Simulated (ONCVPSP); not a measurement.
# An ONCV potential for Es, from input to tests

Aim: build the potential from the settings below, then test how well it stands in for the atom: other configurations, scattering, ghost states and the plane-wave cutoff that it needs.

The numbers are computed with ONCVPSP 4.0.1 (BLYP, scalar-relativistic, spin-unpolarised reference atom).

### 1 Starting point

The settings as typed:

```
element                 : einsteinium (Es, Z = 99)
type                    : optimised norm-conserving Vanderbilt (ONCV)
frozen core             : [Xe] 4f14
valence charge          : 31
reference configuration : 5d10 5f11 6s2 6p6 7s2
partial waves           : 6s+7s: rc 2.45 bohr, ncon 3, nbas 7, qcut 6.3 1/bohr, 2 projectors; 6p: rc 2.75 bohr, ncon 3, nbas 8, qcut 4.4 1/bohr, 2 projectors, debl 0.9 Ha; 5d: rc 0.85 bohr, ncon 4, nbas 8, qcut 11.6 1/bohr, 2 projectors, debl 3.4 Ha; 5f: rc 1.20 bohr, ncon 4, nbas 9, qcut 15.1 1/bohr, 3 projectors, debl 0.4 Ha
local potential         : polynomial inside 0.75 bohr (lpopt 5, dvloc0 0 Ha)
core correction         : Teter function, fcfact 3, rcfact 1.65
```

The outer shells as boxes (Hund's rule for the drawing; the calculation is spin-unpolarised):

```
[Xe] core
4f [↑↓][↑↓][↑↓][↑↓][↑↓][↑↓][↑↓]
5d [↑↓][↑↓][↑↓][↑↓][↑↓]
5f [↑↓][↑↓][↑↓][↑↓][↑ ][↑ ][↑ ]
6s [↑↓]
6p [↑↓][↑↓][↑↓]
7s [↑↓]
```

### 2 The generation run

Contents of Es.dat:

```
# ATOM AND REFERENCE CONFIGURATION
# atsym  z   nc   nv     iexc    psfile
  Es 99.00   12    5  -106131      upf
#
#   n    l    f
    1    0    2.00
    2    0    2.00
    2    1    6.00
    3    0    2.00
    3    1    6.00
    3    2   10.00
    4    0    2.00
    4    1    6.00
    4    2   10.00
    4    3   14.00
    5    0    2.00
    5    1    6.00
    5    2   10.00
    5    3   11.00
    6    0    2.00
    6    1    6.00
    7    0    2.00
#
# PSEUDOPOTENTIAL AND OPTIMIZATION
# lmax
    3
#
#   l,   rc,      ep,       ncon, nbas, qcut
    0    2.45    0.00    3    7    6.30
    1    2.75    0.00    3    8    4.40
    2    0.85    0.00    4    8   11.60
    3    1.20    0.00    4    9   15.10
#
# LOCAL POTENTIAL
# lloc, lpopt,  rc(5),   dvloc0
    4    5    0.75    0.00
#
# VANDERBILT-KLEINMAN-BYLANDER PROJECTORs
# l, nproj, debl
    0    2    3.80
    1    2    0.90
    2    2    3.40
    3    3    0.40
#
# MODEL CORE CHARGE
# icmod, fcfact, rcfact
    3    3.00    1.65
#
# LOG DERIVATIVE ANALYSIS
# epsh1, epsh2, depsh
   -6.00    5.00    0.04
#
# OUTPUT GRID
# rlmax, drl
    6.00    0.01
#
# TEST CONFIGURATIONS
# ncnf
    4
# nvcnf
#   n    l    f
    5
    5    2   10.00
    5    3   11.00
    6    0    2.00
    6    1    6.00
    7    0    1.00
#
    5
    5    2   10.00
    5    3   11.00
    6    0    2.00
    6    1    6.00
    7    0    0.00
#
    5
    5    2   10.00
    5    3   10.00
    6    0    2.00
    6    1    6.00
    7    0    0.00
#
    6
    5    2   10.00
    5    3   11.00
    6    0    2.00
    6    1    6.00
    7    0    0.00
    7    1    1.00
#
```

Run with:

```
$ oncvpsp.x < Es.dat > Es.out
```

What the program wrote to Es.out (without the consistency checks and plot data):

```text
ONCVPSP  (Optimized Norm-Conservinng Vanderbilt PSeudopotential)
scalar-relativistic version 4.0.1

#   n    l    f        energy (Ha)
    1    0    2.00    -5.1223736E+03
    2    0    2.00    -9.8567512E+02
    2    1    6.00    -7.9390405E+02
    3    0    2.00    -2.5451421E+02
    3    1    6.00    -2.0224705E+02
    3    2   10.00    -1.6237326E+02
    4    0    2.00    -6.7492781E+01
    4    1    6.00    -5.0499282E+01
    4    2   10.00    -3.5314626E+01
    4    3   14.00    -1.9857867E+01
    5    0    2.00    -1.5418652E+01
    5    1    6.00    -9.9915298E+00
    5    2   10.00    -4.8218149E+00
    5    3   11.00    -1.5745492E-01
    6    0    2.00    -2.1300961E+00
    6    1    6.00    -8.9374179E-01
    7    0    2.00    -1.4452577E-01

Reference configufation results
  iterations    35
  all-electron total energy (Ha)   -3.38324181D+04

Begin loop to  construct optimized pseudo wave functions
and semi-local pseudopoentials for all angular momenta

Calculating optimized projector #   1

 for l=   0

    Fraction of norm inside rc  0.989436
    Optimizing pswf for qcut=   6.29 a_B^-1,  ecut=  19.80 Ha
    Residual kinetic energy error=  1.73D-08 Ha

    Energy error per electron        Cutoff
         Ha          eV             Ha
         0.01000     0.27211        7.32
         0.00100     0.02721       10.97
         0.00010     0.00272       13.60
         0.00001     0.00027       15.61

Calculating optimized projector #   2

 for l=   0

    Fraction of norm inside rc  0.126488
    Optimizing pswf for qcut=   6.29 a_B^-1,  ecut=  19.80 Ha
    Residual kinetic energy error=  1.46D-08 Ha

    Energy error per electron        Cutoff
         Ha          eV             Ha
         0.01000     0.27211        3.03
         0.00100     0.02721        9.81
         0.00010     0.00272       12.95
         0.00001     0.00027       15.26

   Wellstate for l =  1  n =  7
     eigenvalue =   0.0063
     asymptotic potential =   0.5063
     half-point radius = 10.7002

Calculating optimized projector #   1

 for l=   1

    Fraction of norm inside rc  0.956425
    Optimizing pswf for qcut=   4.40 a_B^-1,  ecut=   9.67 Ha
    Residual kinetic energy error=  8.65D-07 Ha

    Energy error per electron        Cutoff
         Ha          eV             Ha
         0.01000     0.27211        4.92
         0.00100     0.02721        6.44
         0.00010     0.00272        7.69
         0.00001     0.00027        8.80

Calculating optimized projector #   2

 for l=   1

    Fraction of norm inside rc  0.055252
    Optimizing pswf for qcut=   4.40 a_B^-1,  ecut=   9.67 Ha
    Residual kinetic energy error=  2.26D-07 Ha

    Energy error per electron        Cutoff
         Ha          eV             Ha
         0.01000     0.27211        3.34
         0.00100     0.02721        5.04
         0.00010     0.00272        6.46
         0.00001     0.00027        7.59

WARNING wellstate: negative energy specified for n= 6 l=  2
WARNING scattering state with energy  0.25000000
WARNING will be used for the first projector

   Wellstate for l =  2  n =  6
     eigenvalue =   0.2500
     asymptotic potential =   0.7500
     half-point radius =  2.9300

Calculating optimized projector #   1

 for l=   2

    Fraction of norm inside rc  0.671864
    Optimizing pswf for qcut=  11.60 a_B^-1,  ecut=  67.30 Ha
    Residual kinetic energy error=  1.42D-03 Ha

    Energy error per electron        Cutoff
         Ha          eV             Ha
         0.01000     0.27211       45.79
         0.00100     0.02721       98.78
         0.00010     0.00272      305.15
         0.00001     0.00027      352.36

Calculating optimized projector #   2

 for l=   2

    Fraction of norm inside rc  0.040690
    Optimizing pswf for qcut=  11.60 a_B^-1,  ecut=  67.30 Ha
    Residual kinetic energy error=  1.53D-04 Ha

    Energy error per electron        Cutoff
         Ha          eV             Ha
         0.01000     0.27211       39.56
         0.00100     0.02721       49.30
         0.00010     0.00272       82.42
         0.00001     0.00027      380.40

   Wellstate for l =  3  n =  6
     eigenvalue =   0.2425
     asymptotic potential =   0.7425
     half-point radius = 11.0006

   Wellstate for l =  3  n =  7
     eigenvalue =   0.6425
     asymptotic potential =   1.1425
     half-point radius =  8.6618

Calculating optimized projector #   1

 for l=   3

    Fraction of norm inside rc  0.630746
    Optimizing pswf for qcut=  15.12 a_B^-1,  ecut= 114.24 Ha
    Residual kinetic energy error=  5.94D-07 Ha

    Energy error per electron        Cutoff
         Ha          eV             Ha
         0.01000     0.27211       65.79
         0.00100     0.02721       79.61
         0.00010     0.00272       91.22
         0.00001     0.00027      100.15

Calculating optimized projector #   2

 for l=   3

    Fraction of norm inside rc  0.008167
    Optimizing pswf for qcut=  15.12 a_B^-1,  ecut= 114.24 Ha
    Residual kinetic energy error=  1.93D-09 Ha

    Energy error per electron        Cutoff
         Ha          eV             Ha
         0.01000     0.27211       32.66
         0.00100     0.02721       52.37
         0.00010     0.00272       68.92
         0.00001     0.00027       82.60

Calculating optimized projector #   3

 for l=   3

    Fraction of norm inside rc  0.021069
    Optimizing pswf for qcut=  15.12 a_B^-1,  ecut= 114.24 Ha
    Residual kinetic energy error=  7.32D-09 Ha

    Energy error per electron        Cutoff
         Ha          eV             Ha
         0.01000     0.27211       42.70
         0.00100     0.02721       61.10
         0.00010     0.00272       76.55
         0.00001     0.00027       89.07

Construct Vanderbilt / Kleinmman-Bylander projectors

B matrix Hermiticity error, ll=   0
   1   2    2.2176E-04

  Orthonormal projector coefficients  2.8647E+01  1.2454E+00

B matrix Hermiticity error, ll=   1
   1   2    5.8149E-05

  Orthonormal projector coefficients  1.7441E+01  6.5157E-01

B matrix Hermiticity error, ll=   2
   1   2    1.6560E-03

  Orthonormal projector coefficients  2.1386E+01  3.9716E+00

B matrix Hermiticity error, ll=   3
   1   2    2.5228E-05
   1   3   -8.4879E-05
   2   3    5.0797E-06

  Orthonormal projector coefficients  3.2666E+01  1.0186E+01  2.7753E+00

Model core correction analysis
  based on d2Exc/dn_idn_j

d2excae - all-electron derivatives

   -2.475649D-02   -1.524492D-02   -7.960494D-03   -3.852904D-03
   -5.300503D-04
   -1.524496D-02   -1.463493D-02   -1.388186D-02   -1.022972D-02
   -1.873579D-03
   -7.960445D-03   -1.388177D-02   -2.020615D-02   -1.584286D-02
   -1.368819D-03
   -3.852877D-03   -1.022961D-02   -1.584282D-02   -1.801215D-02
   -3.589395D-03
   -5.300521D-04   -1.873349D-03   -1.368734D-03   -3.588890D-03
   -2.066151D-02

d2excps - pseudofunction derivatives with no core correction

   -3.552628D-02   -1.986245D-02   -1.578763D-02   -6.736011D-03
   -1.048201D-03
   -1.986260D-02   -1.724554D-02   -1.618164D-02   -1.216581D-02
   -1.987479D-03
   -1.578776D-02   -1.618161D-02   -1.754505D-02   -1.446223D-02
   -1.297725D-03
   -6.736027D-03   -1.216572D-02   -1.446215D-02   -1.677963D-02
   -3.589666D-03
   -1.048214D-03   -1.987250D-03   -1.297541D-03   -3.589158D-03
   -2.066555D-02

rms 2nd derivative error    3.664232E-03

rmatch, rhocmatch    0.6023   71.3417

Teter function model core charge with specified parameters

d2excps - pseudofunction derivatives with core correction

   -2.433163D-02   -1.505308D-02   -1.167566D-02   -5.612940D-03
   -7.321611D-04
   -1.505311D-02   -1.456035D-02   -1.411457D-02   -1.134377D-02
   -1.844101D-03
   -1.167567D-02   -1.411454D-02   -1.554412D-02   -1.370791D-02
   -1.161517D-03
   -5.612931D-03   -1.134368D-02   -1.370784D-02   -1.638315D-02
   -3.547020D-03
   -7.321638D-04   -1.843870D-03   -1.161428D-03   -3.546513D-03
   -2.065504D-02

rms 2nd derivative error    1.677242E-03

Pseudoatom total energy -417.128874

Diagnostic tests using Vanderbilt-Kleinman-Bylander pseudopotentials
  1 or more projectors used as specified by nproj input data

   l    rcore       rmatch      e in        delta e   norm test  slope test

   0   2.4564878   2.5310721  -2.1300961   0.0000002   1.0001698   1.0001525
   0   2.4564878   2.5310721  -0.1445258   0.0000012   1.0000318   1.0000167

   1   2.7521762   2.8357383  -0.8937418  -0.0000017   1.0001089   1.0001056
   1   2.7521762   2.8357383   0.0062582   0.0000211   1.0001398   1.0001398

   2   0.8520636   0.8779341  -4.8218149  -0.0000877   1.0005110   1.0006215
   2   0.8520636   0.8779341   0.2500000   0.0001224   1.0012188   1.0012188

   3   1.2054658   1.2420664  -0.1574549   0.0001577   1.0002599   1.0003946
   3   1.2054658   1.2420664   0.2425451   0.0002401   1.0004138   1.0004138
   3   1.2054658   1.2420664   0.6425451   0.0002689   1.0004567   1.0004567

 Testing for bound ghosts
   n   l    E NL Schr. Eq   E Basis Diag.   E Cutoff

       0                      -27.745884     31.81  WARNING - GHOST(-)
   1   0       -2.130096       -2.129889     31.81
   2   0       -0.144525       -0.133054     31.81

       1                      -15.415411     40.24  WARNING - GHOST(-)
   2   1       -0.893744       -0.893733     40.24

   3   2       -4.821903       -4.821534    474.90

   4   3       -0.157297       -0.149348    420.18

 Testing for highly-localized positive-energy ghosts
       l    <radius>/rc     E Basis Diag.   E Cutoff

       0        0.245793        0.561472     31.81  WARNING - GHOST(+)

Test configuration 0

   n   l     f        eae           eps        diff
   1   0  2.0000-5122.37361639
   2   0  2.0000 -985.67511584
   2   1  6.0000 -793.90405221
   3   0  2.0000 -254.51420586
   3   1  6.0000 -202.24705356
   3   2 10.0000 -162.37326258
   4   0  2.0000  -67.49278132
   4   1  6.0000  -50.49928248
   4   2 10.0000  -35.31462572
   4   3 14.0000  -19.85786668
   5   0  2.0000  -15.41865150
   5   1  6.0000   -9.99152983
   5   2 10.0000   -4.82181494   -4.82190265   -8.77D-05
   5   3 11.0000   -0.15745492   -0.15729720    1.58D-04
   6   0  2.0000   -2.13009613   -2.13009597    1.60D-07
   6   1  6.0000   -0.89374179   -0.89374352   -1.72D-06
   7   0  2.0000   -0.14452577   -0.14452453    1.24D-06

    Total energies and differences
      AE_ref= -3.38324181D+04  AE_tst= -3.38324181D+04  dif=  0.00D+00
      PS_ref= -4.17128874D+02  PS_tst= -4.17128874D+02  dif= -1.82D-11
      PSP excitation error=  1.82D-11

Test configuration 1

   n   l     f        eae           eps        diff
   1   0  2.0000-5122.62293137
   2   0  2.0000 -985.92348929
   2   1  6.0000 -794.15243733
   3   0  2.0000 -254.76176100
   3   1  6.0000 -202.49460263
   3   2 10.0000 -162.62083269
   4   0  2.0000  -67.74046643
   4   1  6.0000  -50.74698894
   4   2 10.0000  -35.56232462
   4   3 14.0000  -20.10547769
   5   0  2.0000  -15.66646119
   5   1  6.0000  -10.23955085
   5   2 10.0000   -5.07020700   -5.07092258   -7.16D-04
   5   3 11.0000   -0.40632040   -0.40632989   -9.50D-06
   6   0  2.0000   -2.38058791   -2.38031263    2.75D-04
   6   1  6.0000   -1.14343713   -1.14314622    2.91D-04
   7   0  1.0000   -0.35042877   -0.35040972    1.91D-05

    Total energies and differences
      AE_ref= -3.38324181D+04  AE_tst= -3.38321733D+04  dif=  2.45D-01
      PS_ref= -4.17128874D+02  PS_tst= -4.16883914D+02  dif=  2.45D-01
      PSP excitation error= -1.80D-04

Test configuration 2

   n   l     f        eae           eps        diff
   1   0  2.0000-5122.91160714
   2   0  2.0000 -986.21065929
   2   1  6.0000 -794.43962016
   3   0  2.0000 -255.04766244
   3   1  6.0000 -202.78049251
   3   2 10.0000 -162.90675534
   4   0  2.0000  -68.02653378
   4   1  6.0000  -51.03308062
   4   2 10.0000  -35.84840031
   4   3 14.0000  -20.39142161
   5   0  2.0000  -15.95261664
   5   1  6.0000  -10.52597993
   5   2 10.0000   -5.35710117   -5.35899435   -1.89D-03
   5   3 11.0000   -0.69325712   -0.69359397   -3.37D-04
   6   0  2.0000   -2.66971319   -2.66917879    5.34D-04
   6   1  6.0000   -1.43011438   -1.42942600    6.88D-04

    Total energies and differences
      AE_ref= -3.38324181D+04  AE_tst= -3.38317095D+04  dif=  7.09D-01
      PS_ref= -4.17128874D+02  PS_tst= -4.16419735D+02  dif=  7.09D-01
      PSP excitation error= -4.92D-04

Test configuration 3

   n   l     f        eae           eps        diff
   1   0  2.0000-5123.49124020
   2   0  2.0000 -986.79911800
   2   1  6.0000 -795.02770372
   3   0  2.0000 -255.64524561
   3   1  6.0000 -203.37809547
   3   2 10.0000 -163.50410906
   4   0  2.0000  -68.62258050
   4   1  6.0000  -51.62874111
   4   2 10.0000  -36.44405471
   4   3 14.0000  -20.98808305
   5   0  2.0000  -16.54555733
   5   1  6.0000  -11.11525880
   5   2 10.0000   -5.93900323   -5.93462438    4.38D-03
   5   3 10.0000   -1.23676709   -1.23274544    4.02D-03
   6   0  2.0000   -3.19675519   -3.20073337   -3.98D-03
   6   1  6.0000   -1.91411482   -1.91589965   -1.78D-03

    Total energies and differences
      AE_ref= -3.38324181D+04  AE_tst= -3.38307481D+04  dif=  1.67D+00
      PS_ref= -4.17128874D+02  PS_tst= -4.15461685D+02  dif=  1.67D+00
      PSP excitation error=  2.78D-03

Test configuration 4

   n   l     f        eae           eps        diff
   1   0  2.0000-5122.68635596
   2   0  2.0000 -985.98630333
   2   1  6.0000 -794.21522553
   3   0  2.0000 -254.82412464
   3   1  6.0000 -202.55695913
   3   2 10.0000 -162.68320449
   4   0  2.0000  -67.80298621
   4   1  6.0000  -50.80952210
   4   2 10.0000  -35.62485238
   4   3 14.0000  -20.16794740
   5   0  2.0000  -15.72910351
   5   1  6.0000  -10.30231943
   5   2 10.0000   -5.13318577   -5.13475085   -1.57D-03
   5   3 11.0000   -0.46942535   -0.46954397   -1.19D-04
   6   0  2.0000   -2.44494129   -2.44446654    4.75D-04
   6   1  6.0000   -1.20658747   -1.20591899    6.68D-04
   7   1  1.0000   -0.21930739   -0.21927608    3.13D-05

    Total energies and differences
      AE_ref= -3.38324181D+04  AE_tst= -3.38320078D+04  dif=  4.10D-01
      PS_ref= -4.17128874D+02  PS_tst= -4.16718248D+02  dif=  4.11D-01
      PSP excitation error= -3.14D-04
```

Run time: 12 s. Hardware: 1 thread, shared host.

The projector energies used in the d channel were -4.822, 0.250 Ha; the program set a typed value aside.

All-electron and pseudo partial waves u(r) = r·R(r), from the program's wave files:

```csv
r (bohr),5d AE,5d PS,6s AE,6s PS
0.138,0.0419,0.0468,-0.0581,0.1505
0.275,-0.7147,0.2993,0.2505,0.3022
0.413,0.2783,0.7518,-0.5066,0.4550
0.550,1.1110,1.1637,-0.4788,0.6004
0.688,1.3506,1.3413,0.0604,0.7319
0.825,1.2251,1.2245,0.5921,0.8371
0.963,0.9732,0.9728,0.9280,0.9075
1.100,0.7219,0.7216,1.0630,0.9356
1.238,0.5126,0.5124,1.0590,0.9209
1.375,0.3555,0.3553,0.9749,0.8682
1.513,0.2417,0.2416,0.8531,0.7859
1.650,0.1630,0.1629,0.7226,0.6869
1.788,0.1086,0.1086,0.5969,0.5812
1.925,0.0722,0.0722,0.4854,0.4799
2.062,0.0478,0.0478,0.3896,0.3883
2.200,0.0315,0.0315,0.3092,0.3090
2.338,0.0207,0.0207,0.2435,0.2434
2.475,0.0136,0.0136,0.1909,0.1908
2.613,0.0089,0.0089,0.1486,0.1486
2.750,0.0058,0.0058,0.1155,0.1155
2.888,0.0038,0.0038,0.0893,0.0893
3.025,0.0025,0.0025,0.0689,0.0689
3.162,0.0016,0.0016,0.0531,0.0531
3.300,0.0011,0.0011,0.0408,0.0408
3.438,0.0007,0.0007,0.0312,0.0312
3.575,0.0005,0.0005,0.0239,0.0239
```

Densities times 4π (e/bohr³); a dash where the program caps the true core:

```csv
r (bohr),pseudo valence,true core,model core
0.138,3.911,–,201.3
0.413,46.55,–,122.8
0.688,63.92,39.09,43.36
0.963,26.46,4.219,7.644
1.238,10.22,0.3382,0.4236
1.513,4.582,0.02453,0.0003929
1.788,2.176,0.001737,0.002126
2.062,1.052,0.0001242,9.025e-05
2.338,0.5252,8.818e-06,6.805e-05
2.613,0.284,6.675e-07,1.662e-05
2.888,0.1693,0,3.337e-06
3.162,0.1102,0,0
3.438,0.07603,0,0
```

### 3 Transferability, from the output's test configurations

Excitation and ionisation energies from 5d10 5f11 6s2 6p6 7s2, with the error of the potential.

```csv
valence configuration,charge,ΔE all-electron (eV),error AE − PS (meV)
5d10 5f11 6s2 6p6 7s1,+1,6.661,-4.9
5d10 5f11 6s2 6p6 7s0,+2,19.283,-13
5d10 5f10 6s2 6p6 7s0,+3,45.442,+76
5d10 5f11 6s2 6p6 7s0 7p1,+1,11.165,-8.5
```

### 4 Logarithmic derivatives

Taken from the files of the generation run. The phase is arctan(r·R′/R) of the radial function R, unwrapped, with energies in Ha. A pole is an energy at which the radial function vanishes at the test radius. The pseudo phase is shifted by a multiple of π to meet the all-electron one at the reference energy. Levels narrower than the energy grid can be missing from the poles. The last column is the largest difference on the grid between −0.5 and +0.5 Ha.

```tsv
channel	radius (bohr)	reference (Ha)	poles AE	poles PS	window around the reference with phases within 0.05 rad (Ha)	largest difference near zero (rad)
s	2.49	-0.14	-2.06, 2.26	-2.06, 0.56, 2.31	below 0.5	0.029
p	2.79	-0.89	-0.77, 2.48	-0.77, 2.34, 4.19	below 2.8	0.002
d	0.86	-4.82	2.25	2.25	the whole range	0.000
f	1.22	-0.16	2.07	2.07	the whole range	0.000
```

Phases (rad) along the scan:

```csv
E (Ha),s AE,s PS,f AE,f PS
-5.96,1.429,1.429,1.235,1.235
-5.40,1.419,1.419,1.207,1.207
-4.84,1.407,1.407,1.172,1.172
-4.28,1.391,1.391,1.125,1.125
-3.72,1.369,1.369,1.060,1.060
-3.16,1.335,1.335,0.965,0.965
-2.60,1.248,1.248,0.811,0.811
-2.04,-1.610,-1.610,0.538,0.538
-1.48,-1.844,-1.844,0.046,0.046
-0.92,-2.003,-2.004,-0.577,-0.577
-0.36,-2.434,-2.434,-1.010,-1.010
0.20,-3.784,-3.788,-1.248,-1.248
0.76,-4.399,-7.525,-1.389,-1.389
1.32,-4.580,-7.715,-1.482,-1.482
1.88,-4.669,-7.805,-1.551,-1.551
2.44,-4.732,-7.867,-1.607,-1.607
3.00,-4.790,-7.923,-1.657,-1.657
3.56,-4.867,-7.993,-1.704,-1.704
4.12,-5.022,-8.122,-1.753,-1.753
4.68,-5.722,-8.605,-1.807,-1.807
```

### 5 Convergence and ghost test

Read off the output, the cutoffs (Ha) at which the residual kinetic energy of the hardest occupied pseudo-wave falls to 1 and 0.1 mHa per electron: 99 Ha and 305 Ha.

The program's own ghost test: GHOST(-) flagged for s at -755.0 eV, p at -419.5 eV; GHOST(+) flagged for s at 15.3 eV.

Cutoff (Ha) at which the first wave of each channel reaches a given error (Ha per electron):

```csv
error,s,p,d,f
1.0e-02,7.3,4.9,45.8,65.8
3.2e-03,9.4,5.7,51.3,73.3
1.0e-03,11.0,6.4,98.8,79.6
3.2e-04,12.5,7.1,253.4,86.0
1.0e-04,13.6,7.7,305.1,91.2
3.2e-05,14.7,8.3,329.0,95.9
1.0e-05,15.6,8.8,352.4,100.1
```

### 6 What came out

| quantity | value |
| --- | --- |
| cutoffs for 1 and 0.1 mHa per electron, occupied waves | 99 Ha and 305 Ha |
| bound ghosts | s at -755.00 eV, p at -419.47 eV |
| GHOST(+) flags | s at 15 eV |
| largest test error (AE − PS) | +76 meV, for 5d10 5f10 6s2 6p6 7s0 |
| largest phase difference near zero energy, channels read | 0.029 rad |
| rms error of d²Exc/dn², without and with the model core | 3.66 and 1.68 mHa |
| projector energies reset by the program | d: -4.822, 0.250 Ha |

In words: A bound ghost (s, p) makes it unfit for use: electrons can fall into a state that the atom doesn't have. By total energies transferability is fair: the largest error is 76 meV on 45.4 eV, for 5d10 5f10 6s2 6p6 7s0. That test lies far up in energy; among those under 40 eV, nearer to bonding, the largest error is 13 meV. It counts as very hard, with 99 Ha needed at the looser tolerance. The tighter tolerance needs 305 Ha, and converged work needs a cutoff nearer that. At the looser tolerance the 5d wave is the slowest; 5f needs 80 Ha. Near zero energy the phases of the channels with partial waves agree within 0.029 rad. The pseudo curves have a pole with no partner nearby in the atom's: s at 0.56 Ha. At positive energy that is a spurious or a displaced resonance. The program also flags highly localised states, GHOST(+) (s). These are tests on the free atom; a crystal test is still owed.
